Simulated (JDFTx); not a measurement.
## Th in JDFTx: the effect of functional

Crystal: Th.

```
CELL_PARAMETERS angstrom
-2.05500 2.05500 2.05500
2.05500 -2.05500 2.05500
2.05500 2.05500 -2.05500
ATOMIC_POSITIONS crystal
Th 0.00000 0.00000 0.00000
```

This isn't the form of Th at room conditions, which is fcc.

Alike in all runs:

- Program: JDFTx 1.7.0 (patched build)
- Task: single point
- Potentials or basis: unnamed-code-NC-SR-PBE with smoothed tails
- Cutoff: 952 eV
- Density cutoff: 3810 eV
- k mesh: 9 × 9 × 9
- Occupations: fermi-dirac, width 0.05 eV
- Spin: no spin polarisation

| functional | pressure (GPa) |
| --- | --- |
| LDA | -7.6 |
| PBE | ? |
| PBEsol | -6.3 |
| RPBE | -2.0 |
| BLYP | 0.2 |
| AM05 | -6.1 |
| revPBE | -2.4 |

Task: What does the run with functional PBE give?

Result: Pressure -3.4 GPa.

Caveats: the potentials were made for another functional, which shifts forces and pressure (some runs).

Run times: 7 timed runs behind this needed 3.6 to 4.4 min of wall time each (median 3.8 min), on one thread of Arm Neoverse N1. Among them: PBEsol single point, 3.6 min; BLYP single point, 4.4 min. This isn't a like-for-like benchmark. The hosts were shared, so the times are rough.
